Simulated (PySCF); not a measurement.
# CH₉BN₂Si: core binding energies at several levels of theory, part 4 of 4

PySCF 2.14.0. Atoms count from 0. Earlier steps stand in the parts before.

### Step 9. Core holes by ΔSCF: SCAN, X2C

Job settings and geometry (Å):

```
{"job": {"kind": "xps", "basis": "def2-TZVP"}, "charge": 0, "multiplicity": 1}
B      1.806228    -1.596807    -0.544116
N      0.651889    -0.835071    -0.756847
Si     0.022607     0.481985     0.232994
C     -1.532288    -0.004450     1.150503
N     -0.409985     1.756047    -0.855079
H      2.514653    -1.348566     0.406851
H      2.087506    -2.492710    -1.310819
H      0.089624    -1.066834    -1.572592
H      1.117797     0.779799     1.205590
H     -2.328725    -0.298425     0.449252
H     -1.908862     0.827751     1.766805
H     -1.331392    -0.853575     1.821420
H     -1.102169     2.438933    -0.568515
H      0.302811     2.191682    -1.430415
```

Level: delta-SCF UKS SCAN, def2-TZVP on the ionised atom, pcseg-1 elsewhere, spin-free X2C.

The log of the run:

```text
ground state, core basis on atom 0 (B), 136 functions
  cycle   1  E = -467.84898659  |g| = 6.89e-01
  cycle   2  E = -467.72275802  |g| = 9.82e-01
  cycle   3  E = -467.95728991  |g| = 1.37e-01
  cycle   4  E = -467.96240452  |g| = 3.53e-02
  cycle   5  E = -467.96267844  |g| = 1.43e-02
  cycle   6  E = -467.96272143  |g| = 5.14e-03
  cycle   7  E = -467.96272879  |g| = 1.53e-03
  cycle   8  E = -467.96272918  |g| = 5.52e-04
  cycle   9  E = -467.96272869  |g| = 7.91e-05
  E(ground) = -468.00581875 Eh
hole in B 1s of atom 0
  cycle   1  E = -460.37360995  |g| = 1.13e+00
  cycle   2  E = -458.40089431  |g| = 1.71e+00
  cycle   3  E = -460.39127093  |g| = 8.47e-01
  cycle   4  E = -460.71137224  |g| = 2.73e-01
  cycle   5  E = -460.73978499  |g| = 2.35e-01
  cycle   6  E = -460.76425136  |g| = 8.56e-02
  cycle   7  E = -460.76793620  |g| = 2.12e-02
  cycle   8  E = -460.76833010  |g| = 1.17e-02
  cycle   9  E = -460.76855860  |g| = 8.40e-03
  cycle  10  E = -460.76878758  |g| = 7.25e-03
  cycle  11  E = -460.76893926  |g| = 4.22e-03
  cycle  12  E = -460.76898231  |g| = 1.83e-03
  cycle  13  E = -460.76899393  |g| = 8.12e-04
  cycle  14  E = -460.76899601  |g| = 2.75e-04
  E(ion) = -460.81276127 Eh   <S^2> = 0.8855   hole on atom = 1.000   binding energy = 195.733 eV
ground state, core basis on atom 1 (N), 136 functions
  cycle   1  E = -467.98127485  |g| = 1.32e-02
  cycle   2  E = -467.98127227  |g| = 1.17e-02
  cycle   3  E = -467.98130444  |g| = 5.18e-03
  cycle   4  E = -467.98131035  |g| = 2.04e-03
  cycle   5  E = -467.98131238  |g| = 2.49e-04
  E(ground) = -468.02160609 Eh
hole in N 1s of atom 1
  cycle   1  E = -452.40842996  |g| = 1.81e+00
  cycle   2  E = -451.75006825  |g| = 1.90e+00
  cycle   3  E = -453.00540517  |g| = 4.82e-01
  cycle   4  E = -453.07621151  |g| = 2.16e-01
  cycle   5  E = -453.09627751  |g| = 6.89e-02
  cycle   6  E = -453.09837101  |g| = 1.18e-02
  cycle   7  E = -453.09844188  |g| = 4.20e-03
  cycle   8  E = -453.09845252  |g| = 1.72e-03
  cycle   9  E = -453.09845438  |g| = 4.60e-04
  E(ion) = -453.13712893 Eh   <S^2> = 0.7644   hole on atom = 1.000   binding energy = 405.027 eV
ground state, core basis on atom 2 (Si), 138 functions
  cycle   1  E = -468.00496981  |g| = 5.46e-02
  cycle   2  E = -468.00494582  |g| = 4.96e-02
  cycle   3  E = -468.00540988  |g| = 5.84e-03
  cycle   4  E = -468.00542033  |g| = 2.13e-03
  cycle   5  E = -468.00542072  |g| = 1.05e-03
  cycle   6  E = -468.00542061  |g| = 2.56e-04
  E(ground) = -468.00608431 Eh
hole in Si 1s of atom 2
  cycle   1  E = -399.05285395  |g| = 2.96e+00
  cycle   2  E = -399.05485451  |g| = 1.77e+00
  cycle   3  E = -399.68504534  |g| = 6.91e-01
  cycle   4  E = -399.97196852  |g| = 1.63e-01
  cycle   5  E = -399.97984460  |g| = 1.03e-01
  cycle   6  E = -399.98499930  |g| = 1.54e-02
  cycle   7  E = -399.98509514  |g| = 7.10e-03
  cycle   8  E = -399.98511722  |g| = 3.17e-03
  cycle   9  E = -399.98512145  |g| = 7.41e-04
  cycle  10  E = -399.98512185  |g| = 1.59e-04
  E(ion) = -399.99402192 Eh   <S^2> = 0.7517   hole on atom = 1.000   binding energy = 1850.702 eV
hole in Si 2p of atom 2
  cycle   1  E = -463.73211250  |g| = 1.19e+00
  cycle   2  E = -463.55308823  |g| = 1.09e+00
  cycle   3  E = -463.99378508  |g| = 3.10e-01
  cycle   4  E = -464.04594407  |g| = 8.57e-02
  cycle   5  E = -464.04824553  |g| = 4.81e-02
  cycle   6  E = -464.04939031  |g| = 7.59e-03
  cycle   7  E = -464.04942024  |g| = 2.46e-03
  cycle   8  E = -464.04942319  |g| = 1.38e-03
  cycle   9  E = -464.04942502  |g| = 3.21e-04
  E(ion) = -464.06263879 Eh   <S^2> = 0.7518   hole on atom = 1.003   binding energy = 107.307 eV
  2p3/2 = 107.125 eV   2p1/2 = 107.737 eV
ground state, core basis on atom 3 (C), 136 functions
  cycle   1  E = -467.96839040  |g| = 2.49e-02
  cycle   2  E = -467.96836346  |g| = 2.50e-02
  cycle   3  E = -467.96851995  |g| = 5.18e-03
  cycle   4  E = -467.96852582  |g| = 1.72e-03
  cycle   5  E = -467.96852583  |g| = 4.42e-04
  E(ground) = -468.01080169 Eh
hole in C 1s of atom 3
  cycle   1  E = -456.74068011  |g| = 1.46e+00
  cycle   2  E = -456.26640624  |g| = 1.54e+00
  cycle   3  E = -457.23292793  |g| = 3.55e-01
  cycle   4  E = -457.28064643  |g| = 1.36e-01
  cycle   5  E = -457.28874839  |g| = 3.85e-02
  cycle   6  E = -457.28940707  |g| = 1.05e-02
  cycle   7  E = -457.28946536  |g| = 3.82e-03
  cycle   8  E = -457.28947206  |g| = 2.29e-03
  cycle   9  E = -457.28947568  |g| = 7.30e-04
  cycle  10  E = -457.28947568  |g| = 2.35e-04
  E(ion) = -457.33077242 Eh   <S^2> = 0.7653   hole on atom = 1.000   binding energy = 290.618 eV
ground state, core basis on atom 4 (N), 136 functions
  cycle   1  E = -467.98192049  |g| = 2.11e-02
  cycle   2  E = -467.98187295  |g| = 2.43e-02
  cycle   3  E = -467.98201127  |g| = 5.52e-03
  cycle   4  E = -467.98201703  |g| = 1.90e-03
  cycle   5  E = -467.98201840  |g| = 6.24e-04
  cycle   6  E = -467.98201897  |g| = 9.69e-05
  E(ground) = -468.02207448 Eh
hole in N 1s of atom 4
  cycle   1  E = -452.41489326  |g| = 1.80e+00
  cycle   2  E = -451.28299439  |g| = 1.96e+00
  cycle   3  E = -452.92820914  |g| = 5.60e-01
  cycle   4  E = -453.07776393  |g| = 1.52e-01
  cycle   5  E = -453.08996031  |g| = 5.89e-02
  cycle   6  E = -453.09161622  |g| = 1.66e-02
  cycle   7  E = -453.09172388  |g| = 9.83e-03
  cycle   8  E = -453.09177452  |g| = 2.53e-03
  cycle   9  E = -453.09177989  |g| = 9.88e-04
  cycle  10  E = -453.09178033  |g| = 3.18e-04
  E(ion) = -453.13085668 Eh   <S^2> = 0.7632   hole on atom = 1.000   binding energy = 405.211 eV
```

Wall time 24 s (1 thread of Intel Xeon 6975P-C, shared host); peak memory 0.41 GiB.

The holes in one table. −ε is the ground-state orbital energy:

| hole | stands for | environment | ΔSCF (eV; 2p as the shell's mean) | −ε (eV) | ⟨S²⟩ |
| --- | --- | --- | --- | --- | --- |
| B1s on B0 | B0 | boron bonded to N, 2 H | 195.73 (doubtful) | 179.6 | 0.886 |
| N1s on N1 | N1 | nitrogen bonded to B, Si, H | 405.03 | 385.6 | 0.764 |
| Si1s on Si2 | Si2 | silicon bonded to C, 2 N, H | 1850.70 | 1794.5 | 0.752 |
| Si2p on Si2 | Si2 | silicon bonded to C, 2 N, H | 107.33 | 96.4 | 0.752 |
| C1s on C3 | C3 | methyl carbon bonded to Si | 290.62 | 273.1 | 0.765 |
| N1s on N4 | N4 | nitrogen bonded to Si, 2 H | 405.21 | 385.4 | 0.763 |

Doubtful: the ion did not converge, its hole moved, or its ⟨S²⟩ is well above 0.75.

With the spin-orbit splitting: Si2 2p3/2 107.13, 2p1/2 107.74 eV. The table gives each 2p level as the mean over the whole 2p shell (two parts 2p3/2, one part 2p1/2), which differs a little from the single hole in the log.

### Step 10. Core holes by ΔSCF: SCAN, non-relativistic

Settings changed since step 9:

```diff
@@ -1,2 +1,2 @@
-{"job": {"kind": "xps", "basis": "def2-TZVP"}, "charge": 0, "multiplicity": 1}
+{"job": {"kind": "xps", "x2c": false}, "charge": 0, "multiplicity": 1}
 B      1.806228    -1.596807    -0.544116
```

Method: delta-SCF UKS SCAN, pcX-2 on the ionised atom, pcseg-1 elsewhere, non-relativistic.

The log of the run:

```text
ground state, core basis on atom 0 (B), 150 functions
  cycle   1  E = -467.22181081  |g| = 6.87e-01
  cycle   2  E = -467.09871746  |g| = 9.75e-01
  cycle   3  E = -467.32943831  |g| = 1.35e-01
  cycle   4  E = -467.33437180  |g| = 3.59e-02
  cycle   5  E = -467.33465239  |g| = 1.43e-02
  cycle   6  E = -467.33469796  |g| = 5.18e-03
  cycle   7  E = -467.33470303  |g| = 1.57e-03
  cycle   8  E = -467.33470487  |g| = 5.63e-04
  cycle   9  E = -467.33470426  |g| = 7.75e-05
  E(ground) = -467.37817820 Eh
hole in B 1s of atom 0
  cycle   1  E = -459.74728972  |g| = 1.16e+00
  cycle   2  E = -457.68233268  |g| = 1.89e+00
  cycle   3  E = -459.83963322  |g| = 7.84e-01
  cycle   4  E = -460.11389306  |g| = 2.48e-01
  cycle   5  E = -460.12890778  |g| = 2.31e-01
  cycle   6  E = -460.15349174  |g| = 7.22e-02
  cycle   7  E = -460.15614066  |g| = 2.10e-02
  cycle   8  E = -460.15654389  |g| = 1.30e-02
  cycle   9  E = -460.15679911  |g| = 9.11e-03
  cycle  10  E = -460.15699989  |g| = 7.22e-03
  cycle  11  E = -460.15712891  |g| = 3.76e-03
  cycle  12  E = -460.15716167  |g| = 1.92e-03
  cycle  13  E = -460.15717285  |g| = 8.05e-04
  cycle  14  E = -460.15717440  |g| = 2.83e-04
  E(ion) = -460.20038875 Eh   <S^2> = 0.9021   hole on atom = 1.000   binding energy = 195.318 eV
ground state, core basis on atom 1 (N), 150 functions
  cycle   1  E = -467.35504361  |g| = 4.45e-02
  cycle   2  E = -467.35504048  |g| = 1.21e-02
  cycle   3  E = -467.35501294  |g| = 1.64e-02
  cycle   4  E = -467.35507959  |g| = 3.30e-03
  cycle   5  E = -467.35508268  |g| = 3.43e-04
  E(ground) = -467.39502034 Eh
hole in N 1s of atom 1
  cycle   1  E = -451.78876940  |g| = 1.86e+00
  cycle   2  E = -451.08282509  |g| = 2.10e+00
  cycle   3  E = -452.43572888  |g| = 4.14e-01
  cycle   4  E = -452.47517451  |g| = 2.26e-01
  cycle   5  E = -452.49776234  |g| = 6.28e-02
  cycle   6  E = -452.49943140  |g| = 1.32e-02
  cycle   7  E = -452.49950997  |g| = 5.88e-03
  cycle   8  E = -452.49952909  |g| = 1.65e-03
  cycle   9  E = -452.49953026  |g| = 6.40e-04
  cycle  10  E = -452.49953184  |g| = 1.40e-04
  E(ion) = -452.53790904 Eh   <S^2> = 0.7657   hole on atom = 1.000   binding energy = 404.283 eV
ground state, core basis on atom 2 (Si), 161 functions
  cycle   1  E = -467.38817479  |g| = 3.57e-02
  cycle   2  E = -467.38815915  |g| = 3.24e-02
  cycle   3  E = -467.38836270  |g| = 7.47e-03
  cycle   4  E = -467.38837054  |g| = 5.23e-03
  cycle   5  E = -467.38837800  |g| = 6.67e-04
  cycle   6  E = -467.38837705  |g| = 2.19e-04
  E(ground) = -467.38965423 Eh
hole in Si 1s of atom 2
  cycle   1  E = -398.62252499  |g| = 4.32e+00
  cycle   2  E = -398.63982955  |g| = 2.18e+00
  cycle   3  E = -399.26898180  |g| = 8.28e-01
  cycle   4  E = -399.63418854  |g| = 2.66e-01
  cycle   5  E = -399.66250851  |g| = 1.21e-01
  cycle   6  E = -399.66883378  |g| = 3.62e-02
  cycle   7  E = -399.66936268  |g| = 1.14e-02
  cycle   8  E = -399.66941784  |g| = 5.77e-03
  cycle   9  E = -399.66943194  |g| = 1.57e-03
  cycle  10  E = -399.66943345  |g| = 2.29e-04
  E(ion) = -399.67780234 Eh   <S^2> = 0.7520   hole on atom = 1.000   binding energy = 1842.533 eV
hole in Si 2p of atom 2
  cycle   1  E = -463.11582916  |g| = 1.24e+00
  cycle   2  E = -462.93244112  |g| = 1.17e+00
  cycle   3  E = -463.38820592  |g| = 2.99e-01
  cycle   4  E = -463.43398367  |g| = 9.44e-02
  cycle   5  E = -463.43662069  |g| = 5.44e-02
  cycle   6  E = -463.43805852  |g| = 8.67e-03
  cycle   7  E = -463.43809037  |g| = 4.35e-03
  cycle   8  E = -463.43809806  |g| = 1.62e-03
  cycle   9  E = -463.43809892  |g| = 3.24e-04
  E(ion) = -463.45027027 Eh   <S^2> = 0.7516   hole on atom = 1.003   binding energy = 107.196 eV
  2p3/2 = 106.969 eV   2p1/2 = 107.586 eV
ground state, core basis on atom 3 (C), 150 functions
  cycle   1  E = -467.34105752  |g| = 4.50e-02
  cycle   2  E = -467.34102231  |g| = 2.80e-02
  cycle   3  E = -467.34117176  |g| = 1.44e-02
  cycle   4  E = -467.34121982  |g| = 3.61e-03
  cycle   5  E = -467.34122186  |g| = 5.89e-04
  cycle   6  E = -467.34122332  |g| = 2.07e-04
  E(ground) = -467.38327369 Eh
hole in C 1s of atom 3
  cycle   1  E = -456.11607130  |g| = 1.50e+00
  cycle   2  E = -455.59392438  |g| = 1.71e+00
  cycle   3  E = -456.64308907  |g| = 3.07e-01
  cycle   4  E = -456.67278623  |g| = 1.36e-01
  cycle   5  E = -456.68029219  |g| = 4.76e-02
  cycle   6  E = -456.68122042  |g| = 1.07e-02
  cycle   7  E = -456.68126351  |g| = 6.66e-03
  cycle   8  E = -456.68128497  |g| = 2.41e-03
  cycle   9  E = -456.68128715  |g| = 8.29e-04
  cycle  10  E = -456.68128931  |g| = 3.13e-04
  E(ion) = -456.72270247 Eh   <S^2> = 0.7668   hole on atom = 1.000   binding energy = 290.089 eV
ground state, core basis on atom 4 (N), 150 functions
  cycle   1  E = -467.35552636  |g| = 4.73e-02
  cycle   2  E = -467.35546012  |g| = 2.59e-02
  cycle   3  E = -467.35549673  |g| = 2.28e-02
  cycle   4  E = -467.35560850  |g| = 2.83e-03
  cycle   5  E = -467.35561039  |g| = 6.57e-04
  cycle   6  E = -467.35561107  |g| = 1.35e-04
  E(ground) = -467.39534741 Eh
hole in N 1s of atom 4
  cycle   1  E = -451.79473603  |g| = 1.85e+00
  cycle   2  E = -450.60223666  |g| = 2.17e+00
  cycle   3  E = -452.36695710  |g| = 4.93e-01
  cycle   4  E = -452.47488213  |g| = 1.72e-01
  cycle   5  E = -452.49118080  |g| = 5.86e-02
  cycle   6  E = -452.49260117  |g| = 2.37e-02
  cycle   7  E = -452.49284016  |g| = 9.02e-03
  cycle   8  E = -452.49288524  |g| = 2.33e-03
  cycle   9  E = -452.49288922  |g| = 9.94e-04
  cycle  10  E = -452.49288981  |g| = 3.34e-04
  E(ion) = -452.53181024 Eh   <S^2> = 0.7642   hole on atom = 1.000   binding energy = 404.457 eV
```

Run time: 25 s. Hardware: 1 thread of Intel Xeon 6975P-C, shared host; peak memory 0.58 GiB.

Binding energies by hole, beside the orbital energy of the ground state; the difference holds orbital relaxation and, for a density functional, its self-interaction error:

| hole | stands for | environment | ΔSCF (eV; 2p as the shell's mean) | −ε (eV) | ⟨S²⟩ |
| --- | --- | --- | --- | --- | --- |
| B1s on B0 | B0 | boron bonded to N, 2 H | 195.32 (doubtful) | 179.6 | 0.902 |
| N1s on N1 | N1 | nitrogen bonded to B, Si, H | 404.28 | 385.5 | 0.766 |
| Si1s on Si2 | Si2 | silicon bonded to C, 2 N, H | 1842.53 | 1789.4 | 0.752 |
| Si2p on Si2 | Si2 | silicon bonded to C, 2 N, H | 107.17 | 96.3 | 0.752 |
| C1s on C3 | C3 | methyl carbon bonded to Si | 290.09 | 273.1 | 0.767 |
| N1s on N4 | N4 | nitrogen bonded to Si, 2 H | 404.46 | 385.3 | 0.764 |

Doubtful: the ion did not converge, its hole moved, or its ⟨S²⟩ is well above 0.75.

With the spin-orbit splitting: Si2 2p3/2 106.97, 2p1/2 107.59 eV. The table gives each 2p level as the mean over the whole 2p shell (two parts 2p3/2, one part 2p1/2), which differs a little from the single hole in the log.

### Step 11. What came out

What follows sums up all 4 parts.

| quantity | value |
| --- | --- |
| point group | C1 |
| rotational constants (main isotopes) | 5.69, 2.72, 2.09 GHz |
| N1s binding energies, SCAN/pcX-2 | N4 404.67, N1 404.49 eV |
| Si1s binding energies, SCAN/pcX-2 | Si2 1846.89 eV |
| Si2p binding energies, SCAN/pcX-2 | Si2 107.13 eV |
| C1s binding energies, SCAN/pcX-2 | C3 290.20 eV |
| N1s binding energies, B3LYP/pcX-2 | N4 404.60, N1 404.36 eV |
| B1s binding energies, B3LYP/pcX-2 | B0 195.69 eV |
| Si1s binding energies, B3LYP/pcX-2 | Si2 1845.59 eV |
| Si2p binding energies, B3LYP/pcX-2 | Si2 107.14 eV |
| C1s binding energies, B3LYP/pcX-2 | C3 290.28 eV |
| N1s binding energies, PBE0/pcX-2 | N4 404.11, N1 403.92 eV |
| B1s binding energies, PBE0/pcX-2 | B0 195.00 eV |
| Si1s binding energies, PBE0/pcX-2 | Si2 1844.72 eV |
| Si2p binding energies, PBE0/pcX-2 | Si2 106.78 eV |
| C1s binding energies, PBE0/pcX-2 | C3 289.74 eV |
| N1s binding energies, PBE/pcX-2 | N4 403.79, N1 403.64 eV |
| B1s binding energies, PBE/pcX-2 | B0 194.51 eV |
| Si1s binding energies, PBE/pcX-2 | Si2 1843.54 eV |
| Si2p binding energies, PBE/pcX-2 | Si2 106.43 eV |
| C1s binding energies, PBE/pcX-2 | C3 289.40 eV |
| N1s binding energies, HF/pcX-2 | N4 404.26, N1 403.88 eV |
| Si1s binding energies, HF/pcX-2 | Si2 1847.84 eV |
| Si2p binding energies, HF/pcX-2 | Si2 106.61 eV |
| C1s binding energies, HF/pcX-2 | C3 289.98 eV |
| N1s binding energies, SCAN/pcX-1 | N4 404.68, N1 404.53 eV |
| Si1s binding energies, SCAN/pcX-1 | Si2 1847.06 eV |
| Si2p binding energies, SCAN/pcX-1 | Si2 107.39 eV |
| C1s binding energies, SCAN/pcX-1 | C3 290.20 eV |
| N1s binding energies, SCAN/def2-TZVP | N4 405.21, N1 405.03 eV |
| Si1s binding energies, SCAN/def2-TZVP | Si2 1850.70 eV |
| Si2p binding energies, SCAN/def2-TZVP | Si2 107.33 eV |
| C1s binding energies, SCAN/def2-TZVP | C3 290.62 eV |
| N1s binding energies, SCAN/pcX-2, non-relativistic | N4 404.46, N1 404.28 eV |
| Si1s binding energies, SCAN/pcX-2, non-relativistic | Si2 1842.53 eV |
| Si2p binding energies, SCAN/pcX-2, non-relativistic | Si2 107.17 eV |
| C1s binding energies, SCAN/pcX-2, non-relativistic | C3 290.09 eV |

In words: Single values in the summary come from the first sound run of each kind (SCAN/pcX-2), which need not be the best level. The start of the PBE0/def2-SVP relaxation was shaken at random by about 0.01 Å, so part of the energy gained, and of the first lengths quoted, undoes that. Relaxing lowered the energy by 0.231 eV in 20 steps; the close pair that moved most is B0–H6, from 1.151 to 1.212 Å. No frequency check was run at this level, so the end point may be a saddle. At SCAN/pcX-2: N4 (nitrogen bonded to Si, 2 H) binds its N1s electron 0.17 eV more tightly than N1 (nitrogen bonded to B, Si, H). At PBE0/pcX-2: The N1s levels kept as sound span 0.19 eV, from N1 (nitrogen bonded to B, Si, H) up to N4 (nitrogen bonded to Si, 2 H). At PBE/pcX-2: N4 (nitrogen bonded to Si, 2 H) binds its N1s electron 0.16 eV more tightly than N1 (nitrogen bonded to B, Si, H). At HF/pcX-2: The N1s levels kept as sound span 0.38 eV, from N1 (nitrogen bonded to B, Si, H) up to N4 (nitrogen bonded to Si, 2 H). At SCAN/pcX-1: The N1s levels kept as sound span 0.15 eV, from N1 (nitrogen bonded to B, Si, H) up to N4 (nitrogen bonded to Si, 2 H). At SCAN/pcX-2, non-relativistic: The N1s levels kept as sound span 0.17 eV, from N1 (nitrogen bonded to B, Si, H) up to N4 (nitrogen bonded to Si, 2 H).
